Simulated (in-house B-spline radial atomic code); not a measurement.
# Ce⁴⁶⁺: excited configurations

How much energy does it take to promote electrons of Ce⁴⁶⁺ to other shells? Each configuration is solved by itself and compared with the reference.

The numbers are computed with in-house B-spline radial atomic code version 1 (Dirac-Hartree-Fock, average of configuration, Fermi nucleus, basis-set limit), except any that are marked as measured or tabulated.

**1. What is computed**

- element: cerium (Z = 58)
- charge: +46
- electrons: 12
- configuration: [Ne] 3s2
- Hamiltonian: Dirac-Coulomb
- nucleus: Fermi, rms radius 4.877 fm

Outer shells as boxes (Hund's rule):

[Ne] 3s2
```
[Ne] core
3s [↑↓]
```

The run's settings:

```ini
Z = 58
electrons = 12.0
configuration = [Ne] 3s2
hamiltonian = dirac
method = hf
spin_polarised = False
nucleus = fermi
rms_radius = 4.8771
mass_number = 140
atomic_mass = 139.905448433
speed_of_light = 137.035999084
```

This reference run was done before. Its total energy is -6784.422393 hartree, and its levels are (the highest eight at most):

| orbital | occupation | energy (eV) | <r> (bohr) |
| --- | --- | --- | --- |
| 1s1/2 | 2 | -43854.7 | 0.02455 |
| 2s1/2 | 2 | -9598.97 | 0.1027 |
| 2p1/2 | 2 | -9248.44 | 0.08636 |
| 2p3/2 | 4 | -8784.04 | 0.09219 |
| 3s1/2 | 2 | -3869.43 | 0.2484 |

**2. Configuration [Ne] 3s1 4p1**

The settings differ from step 1 so:

```diff
@@ -2,3 +2,3 @@
 electrons = 12.0
-configuration = [Ne] 3s2
+configuration = [Ne] 3s1 4p1
 hamiltonian = dirac
```

Main fields of the result record, rounded:

```text
{
  "status": "converged",
  "scf [iteration, energy, orbital gradient]": [
    [1, -6688.19643904, 7.6],
    [2, -6716.24472318, 0.384],
    [3, -6716.30227236, 0.182],
    [4, -6716.31525605, 0.0867],
    [5, -6716.31902076, 0.00423],
    [6, -6716.31903071, 2.47e-06],
    [7, -6716.31903071, 3.36e-08]
  ],
  "energy [hartree]": {"total": -6716.31903071, "kinetic": 7307.64630746, "nuclear": -14604.5046496, "coulomb": 683.438212116, "exact_exchange": -102.898900697},
  "breit [hartree]": {"gaunt": 6.583309, "retardation": -0.5853009, "frequency_dependence": -0.07966208},
  "qed [hartree]": {"self_energy": 5.578279, "uehling": -0.8282813, "wichmann_kroll": 0.02216919},
  "recoil [hartree]": 0.02023554,
  "total_with_corrections [hartree]": -6705.60828187,
  "orbitals [hartree, bohr; first row names the columns]": [
    ["name", "occ", "eps", "<r>"],
    ["1s1/2", 2.0, -1613.7751, 0.024547],
    ["2s1/2", 2.0, -354.39228, 0.10272],
    ["2p1/2", 2.0, -341.71206, 0.086296],
    ["2p3/2", 4.0, -324.61974, 0.092122],
    ["3s1/2", 1.0, -143.45297, 0.2475],
    ["4p1/2", 0.33333, -75.267812, 0.44739],
    ["4p3/2", 0.66667, -73.499576, 0.45881]
  ],
  "sum_r [bohr^k]": {"-1": 251.8084, "1": 1.498118, "2": 0.3907385},
  "energy_minus_base [hartree]": 68.103362,
  "energy_minus_base_with_corrections [hartree]": 67.9827842
}
```

Run time: 0.27 s. Hardware: 1 thread, shared host.

energy_minus_base is the energy less that of the reference run.

**3. Run with [He] 2s2 2p5 3s2 4f1**

The settings differ from step 2 so:

```diff
@@ -2,3 +2,3 @@
 electrons = 12.0
-configuration = [Ne] 3s1 4p1
+configuration = [He] 2s2 2p5 3s2 4f1
 hamiltonian = dirac
```

From the record:

```text
{
  "status": "converged",
  "scf [iteration, energy, orbital gradient]": [
    [1, -6498.32321144, 6.55],
    [2, -6525.92368829, 0.221],
    [3, -6525.94998945, 0.107],
    [4, -6525.95612275, 0.0517],
    [5, -6525.95798539, 0.00177],
    [6, -6525.95798761, 6.12e-06],
    [7, -6525.95798761, 4.02e-08]
  ],
  "energy [hartree]": {"total": -6525.95798761, "kinetic": 7112.75059484, "nuclear": -14173.2417636, "coulomb": 627.755433853, "exact_exchange": -93.2222526903},
  "breit [hartree]": {"gaunt": 6.063167, "retardation": -0.5131063, "frequency_dependence": -0.06473515},
  "qed [hartree]": {"self_energy": 5.65263, "uehling": -0.8409628, "wichmann_kroll": 0.02249671},
  "recoil [hartree]": 0.02051048,
  "total_with_corrections [hartree]": -6515.61798775,
  "orbitals [hartree, bohr; first row names the columns]": [
    ["name", "occ", "eps", "<r>"],
    ["1s1/2", 2.0, -1621.3272, 0.024529],
    ["2s1/2", 2.0, -357.96487, 0.10212],
    ["2p1/2", 1.6667, -346.4932, 0.085703],
    ["2p3/2", 3.3333, -329.18551, 0.091465],
    ["3s1/2", 2.0, -144.10042, 0.24612],
    ["4f5/2", 0.42857, -69.971601, 0.37432],
    ["4f7/2", 0.57143, -69.787005, 0.37595]
  ],
  "sum_r [bohr^k]": {"-1": 244.3729, "1": 1.568503, "2": 0.369838},
  "energy_minus_base [hartree]": 258.464405,
  "energy_minus_base_with_corrections [hartree]": 257.973078
}
```

Run time: 0.38 s. Hardware: 1 thread, shared host.

**4. Configuration [He] 2s1 2p6 3s2 5f1**

The settings differ from step 3 so:

```diff
@@ -2,3 +2,3 @@
 electrons = 12.0
-configuration = [He] 2s2 2p5 3s2 4f1
+configuration = [He] 2s1 2p6 3s2 5f1
 hamiltonian = dirac
```

From the record:

```text
{
  "status": "converged",
  "scf [iteration, energy, orbital gradient]": [
    [1, -6447.32195553, 7.8],
    [2, -6476.41611542, 0.376],
    [3, -6476.44291434, 0.183],
    [4, -6476.44918287, 0.0885],
    [5, -6476.45109598, 0.0031],
    [6, -6476.45109803, 1.23e-05],
    [7, -6476.45109803, 2.14e-07]
  ],
  "energy [hartree]": {"total": -6476.45109803, "kinetic": 7034.12200351, "nuclear": -14042.6300194, "coulomb": 624.059002795, "exact_exchange": -92.002084962},
  "breit [hartree]": {"gaunt": 6.224799, "retardation": -0.5595299, "frequency_dependence": -0.08105842},
  "qed [hartree]": {"self_energy": 5.350906, "uehling": -0.7959363, "wichmann_kroll": 0.02131375},
  "recoil [hartree]": 0.01932481,
  "total_with_corrections [hartree]": -6466.27127882,
  "orbitals [hartree, bohr; first row names the columns]": [
    ["name", "occ", "eps", "<r>"],
    ["1s1/2", 2.0, -1620.9822, 0.024546],
    ["2s1/2", 1.0, -359.42906, 0.10251],
    ["2p1/2", 2.0, -346.32317, 0.085814],
    ["2p3/2", 4.0, -329.0085, 0.091605],
    ["3s1/2", 2.0, -144.83005, 0.24584],
    ["5f5/2", 0.42857, -44.714282, 0.65941],
    ["5f7/2", 0.57143, -44.619645, 0.66128]
  ],
  "sum_r [bohr^k]": {"-1": 242.1206, "1": 1.841819, "2": 0.7059228},
  "energy_minus_base [hartree]": 307.971295,
  "energy_minus_base_with_corrections [hartree]": 307.319787
}
```

It took 0.43 s on 1 thread, shared host.

Radial density 4πr²n(r) and radial functions P(r) = rR(r):

| r (bohr) | 4πr²n | 2s1/2 | 5f7/2 |
| --- | --- | --- | --- |
| 0.00186 | 7.415 | 0.6412 | 0.0000 |
| 0.00271 | 13.29 | 0.8544 | 0.0000 |
| 0.00395 | 22.80 | 1.1091 | 0.0000 |
| 0.00574 | 36.51 | 1.3809 | 0.0000 |
| 0.00835 | 53.38 | 1.6156 | 0.0000 |
| 0.0122 | 68.69 | 1.7007 | 0.0002 |
| 0.0177 | 74.21 | 1.4618 | 0.0007 |
| 0.0257 | 67.60 | 0.7118 | 0.0028 |
| 0.0374 | 61.67 | -0.6178 | 0.0105 |
| 0.0545 | 71.72 | -2.2028 | 0.0373 |
| 0.0792 | 76.61 | -3.2112 | 0.1186 |
| 0.115 | 46.47 | -2.9008 | 0.3248 |
| 0.168 | 17.29 | -1.5481 | 0.7162 |
| 0.244 | 12.76 | -0.4302 | 1.0515 |
| 0.355 | 4.004 | -0.0513 | 0.5839 |
| 0.517 | 0.9448 | -0.0029 | -0.8756 |
| 0.751 | 2.004 | -0.0001 | -1.4160 |
| 1.09 | 0.2570 | 0.0000 | -0.5089 |
| 1.59 | 0.001229 | 0.0000 | -0.0353 |
| 2.31 | 7.607e-08 | 0.0000 | -0.0003 |

On the record's full grid the radial density has clear maxima near r = 0.018, 0.066, 0.75 bohr.

**5. Configuration [He] 2s1 2p6 3s2 7f1**

The settings differ from step 4 so:

```diff
@@ -2,3 +2,3 @@
 electrons = 12.0
-configuration = [He] 2s1 2p6 3s2 5f1
+configuration = [He] 2s1 2p6 3s2 7f1
 hamiltonian = dirac
```

From the record:

```text
{
  "status": "converged",
  "scf [iteration, energy, orbital gradient]": [
    [1, -6425.36939663, 7.8],
    [2, -6454.4927542, 0.376],
    [3, -6454.51934139, 0.182],
    [4, -6454.52556278, 0.0885],
    [5, -6454.52746244, 0.00308],
    [6, -6454.52746445, 1.24e-05],
    [7, -6454.52746445, 2.1e-07]
  ],
  "energy [hartree]": {"total": -6454.52746445, "kinetic": 7012.08631836, "nuclear": -13988.5718511, "coulomb": 613.919932272, "exact_exchange": -91.9618640079},
  "breit [hartree]": {"gaunt": 6.224053, "retardation": -0.5593277, "frequency_dependence": -0.08107748},
  "qed [hartree]": {"self_energy": 5.351159, "uehling": -0.7959709, "wichmann_kroll": 0.02131466},
  "recoil [hartree]": 0.01923843,
  "total_with_corrections [hartree]": -6444.3480757,
  "orbitals [hartree, bohr; first row names the columns]": [
    ["name", "occ", "eps", "<r>"],
    ["1s1/2", 2.0, -1621.917, 0.024546],
    ["2s1/2", 1.0, -360.36131, 0.10251],
    ["2p1/2", 2.0, -347.25674, 0.085811],
    ["2p3/2", 4.0, -329.9414, 0.091601],
    ["3s1/2", 2.0, -145.67938, 0.24571],
    ["7f5/2", 0.42857, -22.756124, 1.4202],
    ["7f7/2", 0.57143, -22.721525, 1.4227]
  ],
  "sum_r [bohr^k]": {"-1": 241.1886, "1": 2.602684, "2": 2.494347},
  "energy_minus_base [hartree]": 329.894928,
  "energy_minus_base_with_corrections [hartree]": 329.24299
}
```

It took 0.42 s on 1 thread, shared host.

**6. Run with [He] 2s1 2p6 3s2 6d1**

The settings differ from step 5 so:

```diff
@@ -2,3 +2,3 @@
 electrons = 12.0
-configuration = [He] 2s1 2p6 3s2 7f1
+configuration = [He] 2s1 2p6 3s2 6d1
 hamiltonian = dirac
```

From the record:

```text
{
  "status": "converged",
  "scf [iteration, energy, orbital gradient]": [
    [1, -6434.10183975, 7.79],
    [2, -6463.19781688, 0.376],
    [3, -6463.22449733, 0.183],
    [4, -6463.23074006, 0.0885],
    [5, -6463.23264587, 0.00309],
    [6, -6463.2326479, 1.27e-05],
    [7, -6463.2326479, 2.1e-07]
  ],
  "energy [hartree]": {"total": -6463.2326479, "kinetic": 7020.99609363, "nuclear": -14009.7994826, "coulomb": 617.608947718, "exact_exchange": -92.0382066417},
  "breit [hartree]": {"gaunt": 6.229806, "retardation": -0.5607983, "frequency_dependence": -0.0810757},
  "qed [hartree]": {"self_energy": 5.35112, "uehling": -0.7959479, "wichmann_kroll": 0.02131405},
  "recoil [hartree]": 0.01924792,
  "total_with_corrections [hartree]": -6453.04898133,
  "orbitals [hartree, bohr; first row names the columns]": [
    ["name", "occ", "eps", "<r>"],
    ["1s1/2", 2.0, -1621.5494, 0.024546],
    ["2s1/2", 1.0, -360.03274, 0.10252],
    ["2p1/2", 2.0, -346.91878, 0.085819],
    ["2p3/2", 4.0, -329.60689, 0.091611],
    ["3s1/2", 2.0, -145.41179, 0.24576],
    ["6d3/2", 0.4, -31.519734, 1.054],
    ["6d5/2", 0.6, -31.389551, 1.0587]
  ],
  "sum_r [bohr^k]": {"-1": 241.5546, "1": 2.238019, "2": 1.471258},
  "energy_minus_base [hartree]": 321.189745,
  "energy_minus_base_with_corrections [hartree]": 320.542085
}
```

It took 0.4 s on 1 thread, shared host.

**7. All configurations in order**

| net move | configuration | energy above the reference (eV) | with Breit, QED, recoil (eV) | largest <r> (bohr) |
| --- | --- | --- | --- | --- |
| 3s → 4p | [Ne] 3s1 4p1 | 1853.19 | 1849.91 | 0.459 |
| 2p → 4f | [He] 2s2 2p5 3s2 4f1 | 7033.17 | 7019.81 | 0.376 |
| 2s → 5f | [He] 2s1 2p6 3s2 5f1 | 8380.33 | 8362.60 | 0.661 |
| 2s → 6d | [He] 2s1 2p6 3s2 6d1 | 8740.02 | 8722.39 | 1.06 |
| 2s → 7f | [He] 2s1 2p6 3s2 7f1 | 8976.90 | 8959.16 | 1.42 |

Quantum defects of the promoted electron, δ = n − ζ/√(−2ε) with ζ = 47 and ε its orbital energy in hartree:

| promotion | δ |
| --- | --- |
| 3s → 4p | 0.139 |
| 2p → 4f | 0.024 |
| 2s → 5f | 0.027 |
| 2s → 6d | 0.073 |
| 2s → 7f | 0.030 |

**Reading.** The lowest of them is 3s → 4p at 1853.19 eV and the highest 2s → 7f at 8976.90 eV. Koopmans' estimate of the ionisation threshold is 3869.43 eV; 4 configurations exceed it by over 2 % and could autoionise. Of those tabulated, the defect is largest for 4p (0.14) and least for 4f (0.02); at this charge much of the defect is relativistic. These are averages over configurations, without correlation, not spectroscopic levels.
